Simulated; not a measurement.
# BN (wurtzite boron nitride): relaxing cell and atoms and elastic constants, part 2 of 2

Aim: for BN (wurtzite boron nitride), 2 runs in a chain (relaxing cell and atoms and elastic constants).

DFT r2SCAN, scalar-relativistic, plane waves, PAW. The steps go on from the part before.

### 3 Elastic constants

It takes the final geometry of step 2.

Input file input.yaml:

```yaml
crystal:
  lattice:
    - [2.5438657509, 0.0, 0.0]
    - [-1.2719328755, 2.2030523641, 0.0]
    - [0.0, 0.0, 4.2076113622]
  atoms:
    - { symbol: B, position: [0.3333333333, 0.6666666667, -5.06215e-05] }
    - { symbol: B, position: [0.6666666667, 0.3333333333, 0.4999493785] }
    - { symbol: "N", position: [0.3333333333, 0.6666666667, 0.3745506215] }
    - { symbol: "N", position: [0.6666666667, 0.3333333333, 0.8745506215] }
scf:
  occupations: { method: fixed }
output:
  forces: true
  stress: true
  eigenvalues: true
hamiltonian:
  xc: r2scan
kpoints:
  mp_grid: { grid: [12, 12, 8] }
basis:
  ecutwfc: 600
elastic:
  mode: relaxed_ion
```

On the command line:

```sh
$ dft run input.yaml --threads 4 --pin off --max-ram 9216MiB --backend cpu --events-out ev --progress --plain --runs-dir out
```

Standard output:

```text
Warning: RAYON_NUM_THREADS=4 ignored (pool sized by the plan → 4); use --threads N
Engine: dft, x86_64-unknown-linux-gnu
Pseudopotentials: kind: paw
Pseudopotential: B, paw, valence charge 3, recommended cutoff 500 eV (meta_gga), B.paw
Pseudopotential: N, paw, valence charge 5, recommended cutoff 500 eV (meta_gga), N.paw
Functional definition: r2SCAN
  parameter k0 = 0.174
  parameter k1 = 0.065
  parameter a1 = 4.9479
  exchange = r2scan_x(k0 = k0, k1 = k1, a1 = a1)
  correlation = r2scan_c
Crystal: 4 atoms, lattice volume = 23.581 Å³
Basis set: ecut = 600 eV, 785 PW (Γ), exchange–correlation on 96×96×144 points (64 copies of the dense FFT grid, shifted against one another)
Bands: 12, of which v1, the nominal top of the filled ones, is band 8 counted from 1 (7 counted from 0)
Symmetry: 12 space group operations
Space group: P63mc (ITA 186), of the structure as read, at distance tolerance 2.9e-5 Å
k-points: 95 of 1152 (time reversal used)
Non-local potential: B, projectors of the file, l = 0: 2, l = 1: 2, l = 2: 1
Non-local potential: N, projectors of the file, l = 0: 2, l = 1: 2, l = 2: 1
PAW form: soft (Blöchl's): semilocal exchange-correlation on the pseudo side does not see the compensation charge
PAW frozen core: B, regenerated for the run's functional (the file was generated under x = pbe(κ = 0.804, μ = 0.2195149727645171), c = pbe(β = 0.06672455060314922))
PAW frozen core: N, regenerated for the run's functional (the file was generated under x = pbe(κ = 0.804, μ = 0.2195149727645171), c = pbe(β = 0.06672455060314922))
PAW one-centre angular grid: B, 302 points (default); XC on 160 Gauss nodes
PAW one-centre angular grid: N, 302 points (default); XC on 160 Gauss nodes
Initial density: superposition of atomic densities (neutral atoms: chi_scale 0, normalization atom), corrected by the library's trained network
Initial wavefunctions: pseudopotential atomic-orbital guess
Functional: x = r2scan, c = r2scan; τ floored in thin density (d = 2e-4 eV/Å³)
SCF iter   1: F=—  HF=-1087.750334 eV  |F-HF|=—  |Δ(HF+E_count)|=         —  Δρ=1.04e-2  dr2=1.64e-2  dr2_τ=6.47e-1  ethr=1.77e-3  ⟨swp⟩=5.8  Hψ=6362  notcnv=0  defer=174
preconditioner: auto → none  [insulator: Δε(μ)=5.735 eV  Ē_g=18.818 eV  n_scr=2 (ndim 8)  ℏωp=30.6 eV  f_vac=0.000  ε∞_Penn≈3.6]
SCF iter   2: F=—  HF=-1087.939252 eV  |F-HF|=—  |Δ(HF+E_count)|=   1.89e-1  Δρ=6.48e-3  dr2=3.95e-3  dr2_τ=2.15e-4  ethr=1.02e-4  ⟨swp⟩=2.9  Hψ=3011  notcnv=0  defer=186
SCF iter   3: F=—  HF=-1087.939636 eV  |F-HF|=—  |Δ(HF+E_count)|=   3.83e-4  Δρ=4.05e-4  dr2=1.98e-5  dr2_τ=3.72e-5  ethr=2.47e-5  ⟨swp⟩=2.9  Hψ=2058  notcnv=0  defer=186
SCF iter   4: F=—  HF=-1087.939657 eV  |F-HF|=—  |Δ(HF+E_count)|=   2.16e-5  Δρ=9.67e-5  dr2=7.39e-7  dr2_τ=8.41e-8  ethr=1.24e-7  ⟨swp⟩=2.1  Hψ=1794  notcnv=0  defer=137
SCF iter   5: F=—  HF=-1087.939657 eV  |F-HF|=—  |Δ(HF+E_count)|=   1.62e-7  Δρ=1.64e-5  dr2=2.89e-8  dr2_τ=3.26e-9  ethr=4.62e-9  ⟨swp⟩=2.3  Hψ=1908  notcnv=0
SCF iter   6: F=—  HF=-1087.939657 eV  |F-HF|=—  |Δ(HF+E_count)|=   4.18e-9  Δρ=7.73e-6  dr2=1.06e-8  dr2_τ=7.39e-10  ethr=1.81e-10  ⟨swp⟩=2.0  Hψ=1900  notcnv=0
SCF iter   7: F=—  HF=-1087.939657 eV  |F-HF|=—  |Δ(HF+E_count)|=  7.32e-10  Δρ=1.87e-6  dr2=6.78e-10  dr2_τ=1.70e-11  ethr=6.63e-11  ⟨swp⟩=2.8  Hψ=1952  notcnv=0
SCF iter   8: F=—  HF=-1087.939657 eV  |F-HF|=—  |Δ(HF+E_count)|=  8.96e-11  Δρ=2.55e-7  dr2=1.33e-11  dr2_τ=3.26e-13  ethr=4.24e-12  ⟨swp⟩=2.5  Hψ=1833  notcnv=0
SCF iter   9: F=-1087.939657 eV  HF=-1087.939657 eV  |F-HF|=2.27e-13  |Δ(HF+E_count)|=  1.36e-12  Δρ=9.44e-9  dr2=9.92e-15  dr2_τ=1.40e-15  ethr=1.00e-12  ⟨swp⟩=5.4  Hψ=6479  notcnv=0
SCF 1 converged in 9 iterations: F = -1087.939657 eV  dr2 = 9.92e-15
relax step   1: F+E_penalty+E_count = -1087.93965741 eV  Δ(F+E_penalty+E_count) = +0.000e0 eV  max|allowed force component| = 9.303e-5 eV/Å  Δτ_max = 0.0000 Å  (9 SCF iters, accepted)
[... from here on, the SCF cycles and remarks between the steps are left out ...]
relax step   2: F+E_penalty+E_count = -1087.93965741 eV  Δ(F+E_penalty+E_count) = -2.105e-10 eV  max|allowed force component| = 6.081e-5 eV/Å  Δτ_max = 0.0000 Å  (5 SCF iters, accepted)
relax step   3: F+E_penalty+E_count = -1087.93965741 eV  Δ(F+E_penalty+E_count) = -1.576e-10 eV  max|allowed force component| = 1.097e-7 eV/Å  Δτ_max = 0.0000 Å  (3 SCF iters, accepted)
relax step   1: F+E_penalty+E_count = -1087.93848175 eV  Δ(F+E_penalty+E_count) = +0.000e0 eV  max|allowed force component| = 1.721e-2 eV/Å  Δτ_max = 0.0000 Å  (8 SCF iters, accepted)
relax step   2: F+E_penalty+E_count = -1087.93849362 eV  Δ(F+E_penalty+E_count) = -1.187e-5 eV  max|allowed force component| = 2.755e-3 eV/Å  Δτ_max = 0.0008 Å  (7 SCF iters, accepted)
relax step   3: F+E_penalty+E_count = -1087.93849396 eV  Δ(F+E_penalty+E_count) = -3.334e-7 eV  max|allowed force component| = 3.769e-5 eV/Å  Δτ_max = 0.0001 Å  (6 SCF iters, accepted)
relax step   1: F+E_penalty+E_count = -1087.93936441 eV  Δ(F+E_penalty+E_count) = +0.000e0 eV  max|allowed force component| = 8.468e-3 eV/Å  Δτ_max = 0.0000 Å  (8 SCF iters, accepted)
relax step   2: F+E_penalty+E_count = -1087.93936739 eV  Δ(F+E_penalty+E_count) = -2.972e-6 eV  max|allowed force component| = 1.278e-4 eV/Å  Δτ_max = 0.0004 Å  (7 SCF iters, accepted)
relax step   3: F+E_penalty+E_count = -1087.93936739 eV  Δ(F+E_penalty+E_count) = -1.231e-9 eV  max|allowed force component| = 1.209e-6 eV/Å  Δτ_max = 0.0000 Å  (4 SCF iters, accepted)
relax step   1: F+E_penalty+E_count = -1087.93936794 eV  Δ(F+E_penalty+E_count) = +0.000e0 eV  max|allowed force component| = 8.194e-3 eV/Å  Δτ_max = 0.0000 Å  (8 SCF iters, accepted)
relax step   2: F+E_penalty+E_count = -1087.93937076 eV  Δ(F+E_penalty+E_count) = -2.821e-6 eV  max|allowed force component| = 7.530e-5 eV/Å  Δτ_max = 0.0004 Å  (7 SCF iters, accepted)
relax step   3: F+E_penalty+E_count = -1087.93937076 eV  Δ(F+E_penalty+E_count) = -3.074e-10 eV  max|allowed force component| = 2.294e-6 eV/Å  Δτ_max = 0.0000 Å  (4 SCF iters, accepted)
relax step   1: F+E_penalty+E_count = -1087.93850815 eV  Δ(F+E_penalty+E_count) = +0.000e0 eV  max|allowed force component| = 1.612e-2 eV/Å  Δτ_max = 0.0000 Å  (8 SCF iters, accepted)
relax step   2: F+E_penalty+E_count = -1087.93851915 eV  Δ(F+E_penalty+E_count) = -1.100e-5 eV  max|allowed force component| = 2.089e-4 eV/Å  Δτ_max = 0.0007 Å  (7 SCF iters, accepted)
relax step   3: F+E_penalty+E_count = -1087.93851916 eV  Δ(F+E_penalty+E_count) = -2.992e-9 eV  max|allowed force component| = 1.911e-5 eV/Å  Δτ_max = 0.0000 Å  (4 SCF iters, accepted)
relax step   1: F+E_penalty+E_count = -1087.93838943 eV  Δ(F+E_penalty+E_count) = +0.000e0 eV  max|allowed force component| = 2.623e-3 eV/Å  Δτ_max = 0.0000 Å  (8 SCF iters, accepted)
relax step   2: F+E_penalty+E_count = -1087.93838972 eV  Δ(F+E_penalty+E_count) = -2.853e-7 eV  max|allowed force component| = 5.968e-5 eV/Å  Δτ_max = 0.0001 Å  (6 SCF iters, accepted)
relax step   3: F+E_penalty+E_count = -1087.93838972 eV  Δ(F+E_penalty+E_count) = -1.476e-10 eV  max|allowed force component| = 2.129e-7 eV/Å  Δτ_max = 0.0000 Å  (3 SCF iters, accepted)
relax step   1: F+E_penalty+E_count = -1087.93934247 eV  Δ(F+E_penalty+E_count) = +0.000e0 eV  max|allowed force component| = 1.724e-3 eV/Å  Δτ_max = 0.0000 Å  (8 SCF iters, accepted)
relax step   2: F+E_penalty+E_count = -1087.93934260 eV  Δ(F+E_penalty+E_count) = -1.248e-7 eV  max|allowed force component| = 2.756e-5 eV/Å  Δτ_max = 0.0000 Å  (6 SCF iters, accepted)
relax step   1: F+E_penalty+E_count = -1087.93934027 eV  Δ(F+E_penalty+E_count) = +0.000e0 eV  max|allowed force component| = 2.544e-3 eV/Å  Δτ_max = 0.0000 Å  (7 SCF iters, accepted)
relax step   2: F+E_penalty+E_count = -1087.93934043 eV  Δ(F+E_penalty+E_count) = -1.588e-7 eV  max|allowed force component| = 1.669e-3 eV/Å  Δτ_max = 0.0000 Å  (5 SCF iters, accepted)
relax step   3: F+E_penalty+E_count = -1087.93934055 eV  Δ(F+E_penalty+E_count) = -1.200e-7 eV  max|allowed force component| = 3.949e-7 eV/Å  Δτ_max = 0.0000 Å  (6 SCF iters, accepted)
relax step   1: F+E_penalty+E_count = -1087.93840974 eV  Δ(F+E_penalty+E_count) = +0.000e0 eV  max|allowed force component| = 5.878e-3 eV/Å  Δτ_max = 0.0000 Å  (8 SCF iters, accepted)
relax step   2: F+E_penalty+E_count = -1087.93841059 eV  Δ(F+E_penalty+E_count) = -8.548e-7 eV  max|allowed force component| = 3.867e-3 eV/Å  Δτ_max = 0.0000 Å  (6 SCF iters, accepted)
relax step   3: F+E_penalty+E_count = -1087.93841124 eV  Δ(F+E_penalty+E_count) = -6.530e-7 eV  max|allowed force component| = 2.247e-6 eV/Å  Δτ_max = 0.0001 Å  (6 SCF iters, accepted)
relax step   1: F+E_penalty+E_count = -1087.93923985 eV  Δ(F+E_penalty+E_count) = +0.000e0 eV  max|allowed force component| = 8.548e-3 eV/Å  Δτ_max = 0.0000 Å  (9 SCF iters, accepted)
relax step   2: F+E_penalty+E_count = -1087.93924144 eV  Δ(F+E_penalty+E_count) = -1.591e-6 eV  max|allowed force component| = 5.394e-3 eV/Å  Δτ_max = 0.0001 Å  (6 SCF iters, accepted)
relax step   3: F+E_penalty+E_count = -1087.93924252 eV  Δ(F+E_penalty+E_count) = -1.077e-6 eV  max|allowed force component| = 7.491e-6 eV/Å  Δτ_max = 0.0001 Å  (7 SCF iters, accepted)
relax step   1: F+E_penalty+E_count = -1087.93955173 eV  Δ(F+E_penalty+E_count) = +0.000e0 eV  max|allowed force component| = 4.179e-3 eV/Å  Δτ_max = 0.0000 Å  (8 SCF iters, accepted)
relax step   2: F+E_penalty+E_count = -1087.93955213 eV  Δ(F+E_penalty+E_count) = -3.970e-7 eV  max|allowed force component| = 2.646e-3 eV/Å  Δτ_max = 0.0000 Å  (6 SCF iters, accepted)
relax step   3: F+E_penalty+E_count = -1087.93955240 eV  Δ(F+E_penalty+E_count) = -2.690e-7 eV  max|allowed force component| = 1.854e-6 eV/Å  Δτ_max = 0.0001 Å  (6 SCF iters, accepted)
relax step   1: F+E_penalty+E_count = -1087.93955173 eV  Δ(F+E_penalty+E_count) = +0.000e0 eV  max|allowed force component| = 4.179e-3 eV/Å  Δτ_max = 0.0000 Å  (7 SCF iters, accepted)
relax step   2: F+E_penalty+E_count = -1087.93955213 eV  Δ(F+E_penalty+E_count) = -3.970e-7 eV  max|allowed force component| = 2.646e-3 eV/Å  Δτ_max = 0.0000 Å  (5 SCF iters, accepted)
relax step   3: F+E_penalty+E_count = -1087.93955240 eV  Δ(F+E_penalty+E_count) = -2.690e-7 eV  max|allowed force component| = 1.843e-6 eV/Å  Δτ_max = 0.0001 Å  (6 SCF iters, accepted)
relax step   1: F+E_penalty+E_count = -1087.93923985 eV  Δ(F+E_penalty+E_count) = +0.000e0 eV  max|allowed force component| = 8.548e-3 eV/Å  Δτ_max = 0.0000 Å  (8 SCF iters, accepted)
relax step   2: F+E_penalty+E_count = -1087.93924144 eV  Δ(F+E_penalty+E_count) = -1.591e-6 eV  max|allowed force component| = 5.394e-3 eV/Å  Δτ_max = 0.0001 Å  (6 SCF iters, accepted)
relax step   3: F+E_penalty+E_count = -1087.93924252 eV  Δ(F+E_penalty+E_count) = -1.077e-6 eV  max|allowed force component| = 7.603e-6 eV/Å  Δτ_max = 0.0001 Å  (7 SCF iters, accepted)
iter 1 solved again at ethr=1.00e-12 eV; its pass at ethr=3.10e-3 eV (dr2=3.20e-14 eV) is discarded
SCF iter   1: F=—  HF=-1087.939243 eV  |F-HF|=—  |Δ(HF+E_count)|=         —  Δρ=1.37e-8  dr2=3.09e-14  dr2_τ=4.82e-15  ethr=1.00e-12  ⟨swp⟩=2.5  Hψ=22859  notcnv=0  defer=2
SCF iter   2: F=-1087.939243 eV  HF=-1087.939243 eV  |F-HF|=2.27e-13  |Δ(HF+E_count)|=  4.55e-13  Δρ=4.42e-9  dr2=2.38e-15  dr2_τ=1.28e-15  ethr=1.00e-12  ⟨swp⟩=4.2  Hψ=12635  notcnv=0
SCF 52 converged in 2 iterations: F = -1087.939243 eV  dr2 = 2.38e-15
SCF converged after 2 iterations
Free energy (F): -1087.939657 eV
Harris-Foulkes:  -1087.939657 eV  (|F-HF|=0.00e0)
Internal energy: -1087.939657 eV  (E = F + TS)
E sigma→0 (E₀):  -1087.939657 eV
Fermi energy:    11.199822 eV
--- Per-component energies (eV) ---
  E_band       = 44.243687
  E_kinetic    = 372.312113
  E_local      = -351.981209  (includes V_loc(G=0)·N_el)
  E_nonlocal   = 111.692883
  E_hartree    = 100.087449
  E_xc         = -184.738622
  E_vxc        = -255.692115  (∫ρ·V_xc dr)
  E_paw        = -418.920262  (= ΣΔE_a)
  E_vpaw       = -46.266985  (= ΣTr[D̂ρ^β])
  E_aug_tail   = 0.000024  (compensation charges beyond the density's cutoff)
  E_vtau       = 14.004078  (kinetic-family band-sum trace: ∫τ·v_τ [+ j·A + Jᵃ·Aᵃ] dr)
  E_ewald      = -716.296020
  E_core_change = -0.096013  (= ΣΔE_core)
  E_smearing   = -0.000000  (= −TS)
  E_closure    = 0.000000  (closes the sum)
  Σ components = -1087.939657   (vs F -1087.939657, Δ=0.00e0)
--- Forces (eV/Å), atoms counted from 1 ---
  atom   1  B     -0.00000000    -0.00000000     0.00000195
  atom   2  B      0.00000000     0.00000000     0.00000195
  atom   3  N      0.00000000    -0.00000000     0.00000180
  atom   4  N     -0.00000000     0.00000000     0.00000180
  max |Σ_I F_I| component: 7.49e-6 eV/Å
--- Stress (GPa, compression-positive) ---
        0.004126       0.000000       0.000000
        0.000000       0.004126      -0.000000
        0.000000       0.000000      -0.002548
  P = ⅓ Tr σ = 0.0019 GPa (0.019 kbar)
--- Band table (eV; the first three rows and the last of 95) ---
  k-point 0: bands = ["-10.2902", "-6.0524", "-0.1242", "8.9929", "8.9929", "10.9297", "11.1998", "11.1998", "20.3162", "20.3162", "20.5370", "21.4055"]
  k-point 1: bands = ["-10.1931", "-6.3870", "0.3845", "9.0622", "9.0622", "10.3827", "11.0953", "11.0953", "20.4321", "20.4321", "20.7948", "21.4086"]
  k-point 2: bands = ["-9.9037", "-7.1465", "1.6593", "8.9929", "9.2644", "9.2644", "10.8101", "10.8101", "20.7656", "20.7656", "21.2234", "21.4186"]
  k-point 94: bands = ["-4.7234", "-4.7234", "1.9707", "1.9707", "3.2197", "3.2197", "8.0489", "8.0489", "21.2444", "21.2444", "22.1680", "22.1680"]
--- Elastic constants: 3 strain directions × 4 members + reference (group order 12) ---
  dense FFT box of the reference and of every strained cell: 24×24×36
  strains applied: 11, 33, 23; error gains: componentwise 1.00 (the most a stress slope's error grows in a printed constant), spectral 1.41 (1 for all six strains in a standard setting)
  reference relaxed by the batch: 3 steps; max|allowed force component| 9.30e-5 eV/Å at the deck's positions, 1.10e-7 at the last accepted step, 6.99e-8 by the solve of record
  largest displacement 2.0e-6 Å; the constants are those of the deck's cell at these positions:
  atoms:
    - { symbol: B, position: [0.33333333333333337, 0.6666666666666667, -5.0151453805828156e-5] }
    - { symbol: B, position: [0.6666666666666667, 0.33333333333333337, 0.49994984854619423] }
    - { symbol: N, position: [0.33333333333333337, 0.6666666666666667, 0.3745501514538058] }
    - { symbol: N, position: [0.6666666666666667, 0.33333333333333337, 0.8745501514538058] }
  C = ∂σ_k/∂η_j (tension-positive GPa; Voigt order 11 22 33 23 13 12):
       976.694    134.820     59.186      0.000      0.000     -0.000
       134.820    976.694     59.186      0.000      0.000     -0.000
        59.175     59.175   1064.439      0.000      0.000     -0.000
         0.000     -0.000     -0.000    350.207      0.000      0.000
        -0.000      0.000      0.000     -0.000    350.207     -0.000
        -0.000      0.000     -0.000      0.000      0.000    420.937
  reference stress σ⁰ (GPa):     -0.004     -0.004      0.003     -0.000      0.000     -0.000
  C* (energy form; C + prestress term) asymmetry max|C*_kj − C*_jk| = 4.656e-3 GPa — a small one proves nothing (zero by symmetry where the batch's group is 432, −43m or m−3m); a large one is finite-difference/SCF noise where every solve meets its electron count
  moduli (Voigt/Reuss/Hill, GPa): K = 391.58/391.57/391.57   G = 408.58/401.29/404.93   E = 903.39   ν = 0.115
  mechanically stable: yes (min eigenvalue of sym C = 350.21 GPa)
  strain η (Voigt 11):  stress-route row diagonal C_11 = 976.69 GPa, energy-path curvature d²(F+E_count+ΔE)/dδ²/Ω₀ = 976.70 GPa
    cells at ±δ against ±2δ: C11 976.71 and 976.75 GPa, apart by 0.00 % of the column's largest entry
         δ    σ_11 (GPa)             F (eV)   n_scf  n_hpsi   n_pw
    -4.000e-3      -3.9631       -1087.9384940       2   25359    801   relax 3 steps, max|allowed force component| 3.77e-5 eV/Å
    -2.000e-3      -1.9705       -1087.9393674       2   25102    801   relax 3 steps, max|allowed force component| 1.21e-6 eV/Å
     2.000e-3       1.9363       -1087.9393708       2   24986    803   relax 3 steps, max|allowed force component| 2.29e-6 eV/Å
     4.000e-3       3.8509       -1087.9385192       2   25153    805   relax 3 steps, max|allowed force component| 1.91e-5 eV/Å
  strain η (Voigt 33):  stress-route row diagonal C_33 = 1064.44 GPa, energy-path curvature d²(F+E_count+ΔE)/dδ²/Ω₀ = 1064.43 GPa
    cells at ±δ against ±2δ: C33 1064.42 and 1064.37 GPa, apart by 0.00 % of the column's largest entry
         δ    σ_33 (GPa)             F (eV)   n_scf  n_hpsi   n_pw
    -4.000e-3      -4.3204       -1087.9383897       2   11093    801   relax 3 steps, max|allowed force component| 2.13e-7 eV/Å
    -2.000e-3      -2.1427       -1087.9393426       2   11057    801   relax 2 steps, max|allowed force component| 2.76e-5 eV/Å
     2.000e-3       2.1150       -1087.9393405       2   11011    802   relax 3 steps, max|allowed force component| 3.95e-7 eV/Å
     4.000e-3       4.1945       -1087.9384112       2   11107    802   relax 3 steps, max|allowed force component| 2.25e-6 eV/Å
  strain η (Voigt 23):  stress-route row diagonal C_44 = 350.21 GPa, energy-path curvature d²(F+E_count+ΔE)/dδ²/Ω₀ = 350.21 GPa
    cells at ±δ against ±2δ: C44 350.20 and 350.20 GPa, apart by 0.00 % of the column's largest entry
         δ    σ_23 (GPa)             F (eV)   n_scf  n_hpsi   n_pw
    -4.000e-3      -1.4008       -1087.9392425       2   37536    801   relax 3 steps, max|allowed force component| 7.49e-6 eV/Å
    -2.000e-3      -0.7004       -1087.9395524       2   37272    802   relax 3 steps, max|allowed force component| 1.85e-6 eV/Å
     2.000e-3       0.7004       -1087.9395524       2   37285    802   relax 3 steps, max|allowed force component| 1.84e-6 eV/Å
     4.000e-3       1.4008       -1087.9392425       2   37553    801   relax 3 steps, max|allowed force component| 7.60e-6 eV/Å
```

Wall time 95 s (4 threads of Intel Xeon Platinum 8488C (Sapphire Rapids), shared host); peak memory 0.62 GiB.

What follows for a polycrystal (Hill averages; density 3.495 g/cm³):

| quantity | value |
| --- | --- |
| bulk modulus B | 391.6 GPa |
| shear modulus G | 404.9 GPa |
| B/G | 0.97 |
| universal anisotropy index | 0.09 |
| sound speeds v_l, v_t | 16325, 10764 m/s |
| Debye temperature Θ | 1942 K |

Young's modulus by Cartesian direction:

```csv
direction,E (GPa)
"(1, 0, 0)",956
"(0, 1, 0)",956
"(0, 0, 1)",1058
"(1, 1, 0)",956
"(1, 0, 1)",843
"(0, 1, 1)",843
"(1, 1, 1)",846
```

### 4 Results

The summary covers parts 1 to 2.

```
step  volume (Å³/atom)  pressure (GPa)  energy (eV)  gap on the mesh (eV)   time
   2              5.90             0.0    -1087.940                  5.75  9.1 s
```

| quantity | value |
| --- | --- |
| relaxed cell, step 2 | a = 2.544 Å, b = 2.544 Å, c = 4.208 Å, α = 90.00°, β = 90.00°, γ = 120.00° |
| C11, C12, C44 (relaxed-ion) | 977, 135, 350 GPa |
| C33, C13, C66 (relaxed-ion) | 1064, 59, 421 GPa |
| B, G, E (Hill) (relaxed-ion) | 392, 405, 903 GPa |
| Poisson ratio (relaxed-ion) | 0.12 |
| Debye temperature | 1942 K |

What this shows: The tensor is positive definite (least eigenvalue 350 GPa), so the crystal resists every homogeneous strain. By Pugh's rule of thumb B/G = 0.97 (under 1.75) points to a brittle solid; Young's modulus ranges from about 840 to 1058 GPa with direction.

These are semilocal Kohn-Sham gaps, which aren't the measured quantity. Such gaps usually fall short of the measured ones.
